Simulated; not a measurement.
**HgW3: one candidate structure**

Aim: relax HgW3 from this start, Cu3Au (L1_2) type (Pm-3m, No. 221), and see where it ends.

Computed with an electronic-structure code (DFT PBE, scalar-relativistic, plane waves, PAW, unless a step's input says otherwise).

### 1 The structure to begin with

It takes space group Pm-3m (No. 221, cubic). The conventional cell has a = 4.150 Å, b = 4.150 Å, c = 4.150 Å, α = 90.00°, β = 90.00°, γ = 90.00°. Around Hg (site symmetry m-3m) lie 12 W at 2.93 Å. W (site symmetry 4/mmm) has 4 Hg at 2.93 Å and 8 W at 2.93 Å as nearest neighbours.

As a file:

```
CELL_PARAMETERS angstrom
4.14969 0.00000 0.00000
0.00000 4.14969 0.00000
0.00000 0.00000 4.14969
ATOMIC_POSITIONS crystal
Hg 0.00000 0.00000 0.00000
W 0.00000 0.50000 0.50000
W 0.50000 0.00000 0.50000
W 0.50000 0.50000 0.00000
```

### 2 Probe: one point at the start

input.yaml reads:

```yaml
crystal:
  lattice:
    - [4.1496921765, 0.0, 0.0]
    - [0.0, 4.1496921765, 0.0]
    - [0.0, 0.0, 4.1496921765]
  atoms:
    - { symbol: Hg, position: [0.0, 0.0, 0.0] }
    - { symbol: W, position: [0.0, 0.5, 0.5] }
    - { symbol: W, position: [0.5, 0.0, 0.5] }
    - { symbol: W, position: [0.5, 0.5, 0.0] }
basis:
  ecutwfc: 420
kpoints:
  mp_grid: { grid: [4, 4, 4] }
hamiltonian:
  xc: pbe
scf:
  occupations: { method: gaussian, width: 0.1 }
  lower_state_search: "off"
output:
  forces: true
  stress: true
  eigenvalues: true
```

The run is started by

```bash
> dft run input.yaml --threads 1 --pin off --max-ram 2560MiB --backend cpu --events-out ev --progress --plain --runs-dir out
```

Log, shortened:

```text
Warning: RAYON_NUM_THREADS=1 ignored (pool sized by the plan → 1); use --threads N
[...]
Pseudopotentials: kind: paw
Pseudopotential: Hg, paw, valence charge 20, recommended cutoff 420 eV (normal), Hg.paw
Pseudopotential: W, paw, valence charge 14, recommended cutoff 420 eV (normal), W.paw
Functional definition: PBE
[...]
Crystal: 4 atoms, lattice volume = 71.457 Å³
Basis set: ecut = 420 eV, 1365 PW (Γ), exchange–correlation on 60×60×60 points (8 copies of the dense FFT grid, shifted against one another)
Bands: 38, of which v1, the nominal top of the filled ones, is band 31 counted from 1 (30 counted from 0)
Symmetry: 48 space group operations
Space group: Pm-3m (ITA 221), of the structure as read, at distance tolerance 4.1e-5 Å
k-points: 10 of 64
[...]
SCF iter   1: F=—  HF=-44965.167532 eV  |F-HF|=—  |Δ(HF+E_count)|=         —  Δρ=6.09e-3  dr2=9.61e-3  ethr=1.77e-3  ⟨swp⟩=5.0  Hψ=1221  notcnv=0
[...]
SCF iter   6: F=-44965.168697 eV  HF=-44965.168697 eV  |F-HF|=9.24e-10  |Δ(HF+E_count)|=   7.78e-9  Δρ=3.42e-6  dr2=5.73e-9  ethr=1.38e-10  ⟨swp⟩=5.6  Hψ=1368  notcnv=0
[...]
SCF converged after 6 iterations
Free energy (F): -44965.168697 eV
[...]
E sigma→0 (E₀):  -44965.162649 eV
Entropy (-TS):   -0.012097 eV (-3.024 meV/atom)
Fermi energy:    20.071805 eV
[...]
--- Forces (eV/Å), atoms counted from 1 ---
  atom   1  Hg    -0.00000000     0.00000000     0.00000000
  atom   2  W      0.00000000    -0.00000000    -0.00000000
  atom   3  W      0.00000000    -0.00000000     0.00000000
  atom   4  W      0.00000000     0.00000000    -0.00000000
[...]
--- Stress (GPa, compression-positive) ---
      -13.450469       0.000000       0.000000
        0.000000     -13.450469       0.000000
        0.000000       0.000000     -13.450469
  P = ⅓ Tr σ = -13.4505 GPa (-134.505 kbar)
--- Band table (eV; the first three rows and the last of 10) ---
[...]
```

Wall time 1.7 s (1 thread of Arm Neoverse V1, shared host); peak memory 0.31 GiB.

Read-out: pressure -13.5 GPa, largest force 0.00 eV/Å, gap on this mesh none (metal). Stress or forces are large, so a loose relaxation on a coarse mesh comes first.

### 3 Coarse relaxation

Edit input.yaml of step 2 so:

```diff
@@ -23 +23,6 @@
   eigenvalues: true
+relax:
+  adjacent_minimum: "off"
+  f_tol: 0.04
+  max_steps: 70
+  cell: { stress_tol: 0.4 }
```

The run is started by

```bash
> dft run input.yaml --threads 1 --pin off --max-ram 2560MiB --backend cpu --events-out ev --progress --plain --runs-dir out
```

Log:

```text
Warning: RAYON_NUM_THREADS=1 ignored (pool sized by the plan → 1); use --threads N
Engine: dft, aarch64-unknown-linux-gnu
Pseudopotentials: kind: paw
Pseudopotential: Hg, paw, valence charge 20, recommended cutoff 420 eV (normal), Hg.paw
Pseudopotential: W, paw, valence charge 14, recommended cutoff 420 eV (normal), W.paw
Functional definition: PBE
  parameter kappa = 0.804
  parameter beta = 0.06672455060314922
  exchange = pbe_x(kappa = kappa, mu = beta*pi^2/3)
  correlation = pbe_c(beta = beta)
Crystal: 4 atoms, lattice volume = 71.457 Å³
Basis set: ecut = 420 eV, 1365 PW (Γ), exchange–correlation on 60×60×60 points (8 copies of the dense FFT grid, shifted against one another)
Bands: 38, of which v1, the nominal top of the filled ones, is band 31 counted from 1 (30 counted from 0)
Symmetry: 48 space group operations
Space group: Pm-3m (ITA 221), of the structure as read, at distance tolerance 4.1e-5 Å
k-points: 10 of 64
Non-local potential: Hg, projectors of the file, l = 0: 3, l = 1: 2, l = 2: 2, l = 3: 1
Non-local potential: W, projectors of the file, l = 0: 3, l = 1: 2, l = 2: 2, l = 3: 1
PAW form: soft (Blöchl's): semilocal exchange-correlation on the pseudo side does not see the compensation charge
PAW one-centre angular grid: Hg, 590 points (default); XC on 64 Gauss nodes
PAW one-centre angular grid: W, 590 points (default); XC on 64 Gauss nodes
Initial density: superposition of atomic densities (neutral atoms: chi_scale 0, normalization atom), corrected by the library's trained network
Initial wavefunctions: pseudopotential atomic-orbital guess
Functional: x = pbe(κ = 0.804, μ = 0.2195149727645171), c = pbe(β = 0.06672455060314922)
SCF iter   1: F=—  HF=-44965.167532 eV  |F-HF|=—  |Δ(HF+E_count)|=         —  Δρ=6.09e-3  dr2=9.61e-3  ethr=1.77e-3  ⟨swp⟩=5.0  Hψ=1221  notcnv=0
preconditioner: auto → Resta (q_TF=auto, 2.664 Å⁻¹)  ε∞=14.9  [insulator: Δε(μ)=0.192 eV  Ē_g=6.452 eV  σ=0.100 eV  W_gap=0.72  n_scr=26 (ndim 8)  ℏωp=24.1 eV  f_vac=0.000  D(μ)=2.38/eV (n_scr^D=18)  ε∞_Penn≈14.9]
SCF iter   2: F=—  HF=-44965.168701 eV  |F-HF|=—  |Δ(HF+E_count)|=   1.17e-3  Δρ=3.50e-3  dr2=3.29e-3  ethr=1.55e-5  ⟨swp⟩=1.9  Hψ=521  notcnv=0
SCF iter   3: F=—  HF=-44965.168686 eV  |F-HF|=—  |Δ(HF+E_count)|=   1.52e-5  Δρ=2.63e-4  dr2=2.73e-5  ethr=5.31e-6  ⟨swp⟩=2.0  Hψ=439  notcnv=0
SCF iter   4: F=—  HF=-44965.168697 eV  |F-HF|=—  |Δ(HF+E_count)|=   1.14e-5  Δρ=5.28e-5  dr2=1.40e-6  ethr=4.41e-8  ⟨swp⟩=2.7  Hψ=691  notcnv=0
iter 5 did not close the SCF: its close was put off for the readings that it lacked (scf_convergence_deferred on its scf_iter line)
SCF iter   5: F=-44965.168697 eV  HF=-44965.168697 eV  |F-HF|=1.67e-8  |Δ(HF+E_count)|=   9.36e-8  Δρ=1.19e-5  dr2=8.53e-8  ethr=2.25e-9  ⟨swp⟩=1.6  Hψ=432  notcnv=0
SCF iter   6: F=-44965.168697 eV  HF=-44965.168697 eV  |F-HF|=9.24e-10  |Δ(HF+E_count)|=   7.78e-9  Δρ=3.42e-6  dr2=5.73e-9  ethr=1.38e-10  ⟨swp⟩=5.6  Hψ=1368  notcnv=0
SCF 1 converged in 6 iterations: F = -44965.168697 eV  dr2 = 5.73e-9
relax step   1: F+E_penalty+E_count = -44965.16869704 eV  Δ(F+E_penalty+E_count) = +0.000e0 eV  max|allowed force component| = 3.090e-29 eV/Å  Δτ_max = 0.0000 Å  P = -13.450 GPa  Ω = 71.457 Å³  (6 SCF iters, dr2 threshold 1.00e-7 eV, accepted)
Crystal: 4 atoms, lattice volume = 61.508 Å³
Basis set: ecut = 420 eV, 1213 PW (Γ), exchange–correlation on 60×60×60 points (8 copies of the dense FFT grid, shifted against one another)
Initial density: handed on by an earlier stage of this run
Initial wavefunctions: those handed on with the density
iter 1 solved again at ethr=5.63e-4 eV; its pass at ethr=3.10e-3 eV (dr2=3.49e-1 eV) is discarded
SCF iter   1: F=—  HF=-44965.034246 eV  |F-HF|=—  |Δ(HF+E_count)|=         —  Δρ=1.64e-2  dr2=3.50e-1  ethr=5.63e-4  ⟨swp⟩=1.0  Hψ=1901  notcnv=0
preconditioner: auto → Resta (q_TF=auto, 2.732 Å⁻¹)  ε∞=13.9  [insulator: Δε(μ)=0.129 eV  Ē_g=7.222 eV  σ=0.100 eV  W_gap=0.62  n_scr=18 (ndim 8)  ℏωp=25.9 eV  f_vac=0.000  D(μ)=4.67/eV (n_scr^D=56)  ε∞_Penn≈13.9]
SCF iter   2: F=—  HF=-44964.969427 eV  |F-HF|=—  |Δ(HF+E_count)|=   6.48e-2  Δρ=7.90e-3  dr2=9.45e-2  ethr=5.63e-4  ⟨swp⟩=2.1  Hψ=509  notcnv=0
SCF iter   3: F=—  HF=-44964.944510 eV  |F-HF|=—  |Δ(HF+E_count)|=   2.49e-2  Δρ=1.83e-3  dr2=3.69e-3  ethr=1.52e-4  ⟨swp⟩=2.0  Hψ=552  notcnv=0
SCF iter   4: F=—  HF=-44964.943386 eV  |F-HF|=—  |Δ(HF+E_count)|=   1.12e-3  Δρ=3.09e-4  dr2=3.99e-5  ethr=5.96e-6  ⟨swp⟩=2.0  Hψ=519  notcnv=0
SCF iter   5: F=—  HF=-44964.943335 eV  |F-HF|=—  |Δ(HF+E_count)|=   5.05e-5  Δρ=6.01e-5  dr2=1.71e-6  ethr=6.43e-8  ⟨swp⟩=2.1  Hψ=657  notcnv=0
SCF iter   6: F=-44964.943335 eV  HF=-44964.943335 eV  |F-HF|=2.21e-8  |Δ(HF+E_count)|=   8.02e-8  Δρ=7.93e-6  dr2=4.35e-8  ethr=6.45e-10  ⟨swp⟩=7.8  Hψ=1521  notcnv=0
SCF 2 converged in 6 iterations: F = -44964.943335 eV  dr2 = 4.35e-8
relax step   2: F+E_penalty+E_count = -44964.94333523 eV  Δ(F+E_penalty+E_count) = +2.254e-1 eV  max|allowed force component| = 7.691e-30 eV/Å  Δτ_max = 0.0000 Å  P = +26.268 GPa  Ω = 61.508 Å³  energy of the carried Pulay correction = +3.842e-3 eV  (6 SCF iters, dr2 threshold 4.00e-7 eV, rejected (line search))
Crystal: 4 atoms, lattice volume = 67.747 Å³
Basis set: ecut = 420 eV, 1357 PW (Γ), exchange–correlation on 60×60×60 points (8 copies of the dense FFT grid, shifted against one another)
iter 1 solved again at ethr=2.77e-4 eV; its pass at ethr=3.10e-3 eV (dr2=1.72e-1 eV) is discarded
SCF iter   1: F=—  HF=-44965.406989 eV  |F-HF|=—  |Δ(HF+E_count)|=         —  Δρ=1.07e-2  dr2=1.73e-1  ethr=2.77e-4  ⟨swp⟩=1.0  Hψ=1666  notcnv=0
preconditioner: auto → Resta (q_TF=auto, 2.688 Å⁻¹)  ε∞=13.6  [insulator: Δε(μ)=0.194 eV  Ē_g=6.968 eV  σ=0.100 eV  W_gap=0.72  n_scr=26 (ndim 8)  ℏωp=24.7 eV  f_vac=0.000  D(μ)=2.12/eV (n_scr^D=18)  ε∞_Penn≈13.6]
SCF iter   2: F=—  HF=-44965.372985 eV  |F-HF|=—  |Δ(HF+E_count)|=   3.40e-2  Δρ=5.17e-3  dr2=4.80e-2  ethr=2.77e-4  ⟨swp⟩=1.9  Hψ=485  notcnv=0
SCF iter   3: F=—  HF=-44965.359842 eV  |F-HF|=—  |Δ(HF+E_count)|=   1.31e-2  Δρ=1.25e-3  dr2=1.70e-3  ethr=7.74e-5  ⟨swp⟩=2.0  Hψ=518  notcnv=0
SCF iter   4: F=—  HF=-44965.359351 eV  |F-HF|=—  |Δ(HF+E_count)|=   4.91e-4  Δρ=1.86e-4  dr2=2.36e-5  ethr=2.74e-6  ⟨swp⟩=2.0  Hψ=510  notcnv=0
SCF iter   5: F=—  HF=-44965.359343 eV  |F-HF|=—  |Δ(HF+E_count)|=   8.06e-6  Δρ=4.09e-5  dr2=9.32e-7  ethr=3.81e-8  ⟨swp⟩=2.0  Hψ=672  notcnv=0
SCF iter   6: F=—  HF=-44965.359339 eV  |F-HF|=—  |Δ(HF+E_count)|=   3.75e-6  Δρ=7.03e-6  dr2=3.58e-8  ethr=1.50e-9  ⟨swp⟩=2.0  Hψ=583  notcnv=0
SCF iter   7: F=-44965.359339 eV  HF=-44965.359339 eV  |F-HF|=3.13e-10  |Δ(HF+E_count)|=   5.62e-9  Δρ=1.24e-6  dr2=8.82e-10  ethr=4.13e-12  ⟨swp⟩=7.1  Hψ=1398  notcnv=0
SCF 3 converged in 7 iterations: F = -44965.359339 eV  dr2 = 8.82e-10
relax step   3: F+E_penalty+E_count = -44965.35933941 eV  Δ(F+E_penalty+E_count) = -1.906e-1 eV  max|allowed force component| = 4.602e-30 eV/Å  Δτ_max = 0.0000 Å  P = -2.315 GPa  Ω = 67.747 Å³  energy of the carried Pulay correction = +1.368e-3 eV  (7 SCF iters, accepted)
Crystal: 4 atoms, lattice volume = 67.024 Å³
iter 1 solved again at ethr=2.56e-6 eV; its pass at ethr=3.10e-3 eV (dr2=1.58e-3 eV) is discarded
SCF iter   1: F=—  HF=-44965.364731 eV  |F-HF|=—  |Δ(HF+E_count)|=         —  Δρ=1.13e-3  dr2=1.83e-3  ethr=2.56e-6  ⟨swp⟩=2.1  Hψ=1583  notcnv=0
preconditioner: auto → Resta (q_TF=auto, 2.693 Å⁻¹)  ε∞=14.2  [insulator: Δε(μ)=0.198 eV  Ē_g=6.838 eV  σ=0.100 eV  W_gap=0.73  n_scr=26 (ndim 8)  ℏωp=24.8 eV  f_vac=0.000  D(μ)=2.46/eV (n_scr^D=18)  ε∞_Penn≈14.2]
SCF iter   2: F=—  HF=-44965.364383 eV  |F-HF|=—  |Δ(HF+E_count)|=   3.48e-4  Δρ=5.36e-4  dr2=4.89e-4  ethr=2.56e-6  ⟨swp⟩=1.9  Hψ=428  notcnv=0
SCF iter   3: F=—  HF=-44965.364250 eV  |F-HF|=—  |Δ(HF+E_count)|=   1.34e-4  Δρ=1.30e-4  dr2=2.32e-5  ethr=7.88e-7  ⟨swp⟩=2.0  Hψ=510  notcnv=0
SCF iter   4: F=—  HF=-44965.364245 eV  |F-HF|=—  |Δ(HF+E_count)|=   5.04e-6  Δρ=2.49e-5  dr2=3.35e-7  ethr=3.74e-8  ⟨swp⟩=2.0  Hψ=514  notcnv=0
iter 5 did not close the SCF: its close was put off for the readings that it lacked (scf_convergence_deferred on its scf_iter line)
SCF iter   5: F=-44965.364244 eV  HF=-44965.364244 eV  |F-HF|=1.20e-8  |Δ(HF+E_count)|=   9.03e-8  Δρ=5.17e-6  dr2=2.00e-8  ethr=5.41e-10  ⟨swp⟩=2.0  Hψ=682  notcnv=0
SCF iter   6: F=-44965.364244 eV  HF=-44965.364244 eV  |F-HF|=1.89e-10  |Δ(HF+E_count)|=   3.03e-9  Δρ=7.90e-7  dr2=4.12e-10  ethr=3.22e-11  ⟨swp⟩=1.8  Hψ=987  notcnv=0
SCF 4 converged in 6 iterations: F = -44965.364244 eV  dr2 = 4.12e-10
relax step   4: F+E_penalty+E_count = -44965.36424442 eV  Δ(F+E_penalty+E_count) = -4.905e-3 eV  max|allowed force component| = 4.865e-30 eV/Å  Δτ_max = 0.0000 Å  P = +0.290 GPa  Ω = 67.024 Å³  energy of the carried Pulay correction = +1.644e-3 eV  (6 SCF iters, dr2 threshold 4.00e-7 eV, accepted)
Initial wavefunctions: pseudopotential atomic-orbital guess (no wavefunctions were taken with the density)
iter 1 solved again at ethr=1.50e-8 eV; its pass at ethr=3.10e-3 eV (dr2=9.28e-6 eV) is discarded
SCF iter   1: F=—  HF=-44965.362689 eV  |F-HF|=—  |Δ(HF+E_count)|=         —  Δρ=1.64e-4  dr2=2.75e-6  ethr=1.50e-8  ⟨swp⟩=4.0  Hψ=2339  notcnv=0
preconditioner: auto → Resta (q_TF=auto, 2.693 Å⁻¹)  ε∞=14.1  [insulator: Δε(μ)=0.201 eV  Ē_g=6.856 eV  σ=0.100 eV  W_gap=0.73  n_scr=26 (ndim 8)  ℏωp=24.8 eV  f_vac=0.000  D(μ)=2.41/eV (n_scr^D=18)  ε∞_Penn≈14.1]
SCF iter   2: F=—  HF=-44965.362698 eV  |F-HF|=—  |Δ(HF+E_count)|=   9.71e-6  Δρ=8.65e-5  dr2=7.26e-7  ethr=4.43e-9  ⟨swp⟩=2.0  Hψ=640  notcnv=0
SCF iter   3: F=—  HF=-44965.362699 eV  |F-HF|=—  |Δ(HF+E_count)|=   3.13e-7  Δρ=6.48e-6  dr2=5.69e-9  ethr=1.17e-9  ⟨swp⟩=2.2  Hψ=615  notcnv=0
iter 4 did not close the SCF: its close was put off for the readings that it lacked (scf_convergence_deferred on its scf_iter line)
SCF iter   4: F=-44965.362699 eV  HF=-44965.362699 eV  |F-HF|=1.75e-10  |Δ(HF+E_count)|=   3.29e-9  Δρ=8.67e-7  dr2=3.82e-10  ethr=9.18e-12  ⟨swp⟩=2.1  Hψ=522  notcnv=0
iter 5 did not close the SCF: its close was put off for the readings that it lacked (scf_convergence_deferred on its scf_iter line)
SCF iter   5: F=-44965.362699 eV  HF=-44965.362699 eV  |F-HF|=7.28e-12  |Δ(HF+E_count)|=  4.37e-11  Δρ=9.23e-8  dr2=4.39e-12  ethr=1.00e-12  ⟨swp⟩=2.0  Hψ=493  notcnv=0
SCF iter   6: F=-44965.362699 eV  HF=-44965.362699 eV  |F-HF|=2.18e-11  |Δ(HF+E_count)|=  2.91e-11  Δρ=2.71e-8  dr2=4.10e-13  ethr=1.00e-12  ⟨swp⟩=1.5  Hψ=805  notcnv=0
SCF 5 converged in 6 iterations: F = -44965.362699 eV  dr2 = 4.10e-13
relax step   5: F+E_penalty+E_count = -44965.36269857 eV  Δ(F+E_penalty+E_count) = +1.546e-3 eV  max|allowed force component| = 5.522e-30 eV/Å  Δτ_max = 0.0000 Å  P = +0.289 GPa  Ω = 67.024 Å³  stress off target by 2.89e-1 GPa  SCF on the basis re-selected at this cell (its energy is not comparable with the rows above)  (6 SCF iters)
basis re-selected at this cell: Δ(F+E_penalty+E_count) = +1.546e-3 eV, ΔP = -0.002 GPa vs the last step (what re-selecting the basis moved, of the pressure what is left beyond the Pulay correction that the steps carried, after the strain that the cell walked since its last selection, with what the two solves' SCF thresholds leave and, on support functions, any second-order correction that the steps lacked; it is no measure of the basis error at this ecutwfc). This SCF's stress stands 2.89e-1 GPa from its target on what of the cell is left free (relax.cell.stress_tol is 4.00e-1 GPa) and its largest allowed force component is 5.52e-30 eV/Å (relax.f_tol is 4.00e-2 eV/Å): within both
SCF converged after 6 iterations
Free energy (F): -44965.362699 eV
Harris-Foulkes:  -44965.362699 eV  (|F-HF|=2.18e-11)
Internal energy: -44965.350648 eV  (E = F + TS)
E sigma→0 (E₀):  -44965.356673 eV
Entropy (-TS):   -0.012051 eV (-3.013 meV/atom)
Fermi energy:    21.670822 eV
--- Per-component energies (eV) ---
  E_band       = -552.938265
  E_kinetic    = 1951.638596
  E_local      = -4054.725119  (includes V_loc(G=0)·N_el)
  E_nonlocal   = 70.536233
  E_hartree    = 1634.810058
  E_xc         = -1021.736260
  E_vxc        = -979.670037  (∫ρ·V_xc dr)
  E_paw        = -35628.367823  (= ΣΔE_a)
  E_vpaw       = -810.338885  (= ΣTr[D̂ρ^β])
  E_aug_tail   = 0.000802  (compensation charges beyond the density's cutoff)
  E_ewald      = -7917.507135
  E_smearing   = -0.012051  (= −TS)
  E_closure    = 0.000000  (closes the sum)
  Σ components = -44965.362699   (vs F -44965.362699, Δ=0.00e0)
--- Forces (eV/Å), atoms counted from 1 ---
  atom   1  Hg     0.00000000     0.00000000     0.00000000
  atom   2  W      0.00000000     0.00000000    -0.00000000
  atom   3  W      0.00000000     0.00000000     0.00000000
  atom   4  W     -0.00000000    -0.00000000    -0.00000000
  max |Σ_I F_I| component: 3.16e-30 eV/Å
--- Stress (GPa, compression-positive) ---
        0.288784      -0.000000       0.000000
        0.000000       0.288784       0.000000
        0.000000       0.000000       0.288784
  P = ⅓ Tr σ = 0.2888 GPa (2.888 kbar)
--- Band table (eV; the first three rows and the last of 10) ---
  k-point 0: bands = ["-94.3640", "-52.3971", "-52.3005", "-52.3005", "-42.7753", "-42.7753", "-42.7753", "-16.9450", "-16.9450", "-16.9450", "-16.5546", "-16.5546", "-16.5546", "-16.2111", "-16.2111", "-16.2111", "11.3500", "12.7367", "12.7367", "13.1070", "13.1070", "13.1070", "15.6538", "18.6541", "18.6541", "18.6541", "19.3526", "19.3526", "22.9122", "22.9122", "22.9122", "23.3330", "23.3330", "23.3330", "24.7904", "24.7904", "26.0050", "26.8514"]
  k-point 1: bands = ["-94.3640", "-52.3848", "-52.3128", "-52.3004", "-42.7754", "-42.7753", "-42.7753", "-16.8895", "-16.8895", "-16.8576", "-16.5759", "-16.5759", "-16.5620", "-16.3220", "-16.2509", "-16.2509", "12.1230", "12.9676", "13.0691", "13.1839", "13.3172", "13.3172", "16.1506", "18.1087", "18.5593", "18.8140", "18.8140", "19.8270", "21.1245", "21.1245", "21.5284", "23.0276", "23.5597", "23.8442", "23.8442", "24.2962", "25.0277", "26.8559"]
  k-point 2: bands = ["-94.3640", "-52.3650", "-52.3327", "-52.3003", "-42.7754", "-42.7752", "-42.7752", "-16.8123", "-16.8123", "-16.6975", "-16.6179", "-16.6179", "-16.5695", "-16.5053", "-16.2918", "-16.2918", "12.9837", "13.2078", "13.2646", "13.5591", "13.5591", "14.6730", "14.8294", "17.4447", "18.4557", "18.7116", "18.7116", "20.8788", "20.9321", "20.9321", "20.9536", "21.8912", "22.4808", "22.6314", "22.6314", "22.7616", "24.8243", "26.8605"]
  k-point 9: bands = ["-94.3640", "-52.3323", "-52.3323", "-52.3323", "-42.7760", "-42.7760", "-42.7760", "-17.1083", "-16.9331", "-16.9331", "-16.9331", "-16.3118", "-16.3118", "-16.3118", "-16.1839", "-16.1839", "12.8152", "12.8152", "12.8152", "13.7845", "13.7845", "13.9977", "17.8527", "17.8527", "17.8527", "20.4593", "20.4593", "20.4593", "20.4940", "20.4940", "20.4940", "21.9565", "23.0224", "23.0224", "23.0224", "23.9507", "23.9507", "26.1058"]
--- Relaxed structure (4 steps of the walk, 3 accepted, 1 SCFs on fresh bases) ---
  F+E_penalty+E_count = -44965.36269857 eV   max|allowed force component| = 5.522e-30 eV/Å   (the final SCF, on the basis selected at the relaxed cell)
  cell:  # Å, volume = 67.0236 Å³
    - [4.062025299959521, 6.419766481290789e-35, 0.0]
    - [6.419766481290789e-35, 4.062025299959521, 0.0]
    - [0.0, 0.0, 4.062025299959521]
  atoms:
    - { symbol: Hg, position: [-8.961575338271062e-47, -5.551175155874745e-48, 2.3084094707597953e-48] }
    - { symbol: W, position: [2.1189678621610927e-47, 0.5, 0.5] }
    - { symbol: W, position: [0.5, 1.4860571788112608e-48, 0.5] }
    - { symbol: W, position: [0.5, 0.5, -1.6488639076855683e-48] }
```

Wall time 9.2 s (1 thread of Arm Neoverse V1, shared host); peak memory 0.33 GiB.

Step by step:

| step | energy from step 1 (eV/cell) | largest force component (eV/Å) | pressure (GPa) | volume (Å³) |
| --- | --- | --- | --- | --- |
| 1 | 0.0000 | 0.0000 | -13.45 | 71.46 |
| 2 | 0.2254 | 0.0000 | 26.27 | 61.51 |
| 3 | -0.1906 | 0.0000 | -2.31 | 67.75 |
| 4 | -0.1955 | 0.0000 | 0.29 | 67.02 |
| 5 | -0.1940 | 0.0000 | 0.29 | 67.02 |

Step 1 is the start. Step 5 repeats the geometry before it on a plane-wave basis chosen anew for that cell, so its energy need not be comparable with the rows above. Step 2 was tried and not accepted.

|  | before | after | change |
| --- | --- | --- | --- |
| a (Å) | 4.150 | 4.062 | -2.1 % |
| b (Å) | 4.150 | 4.062 | -2.1 % |
| c (Å) | 4.150 | 4.062 | -2.1 % |
| volume (Å³/atom) | 17.86 | 16.76 | -6.2 % |
| shortest distance (Å) | 2.934 | 2.872 | -2.1 % |
| space group (0.01 Å) | Pm-3m | Pm-3m | same |

Forces and stress were held to the start's 48 operations: a distortion of lower symmetry was not tested.

[end of part 1 of 2]
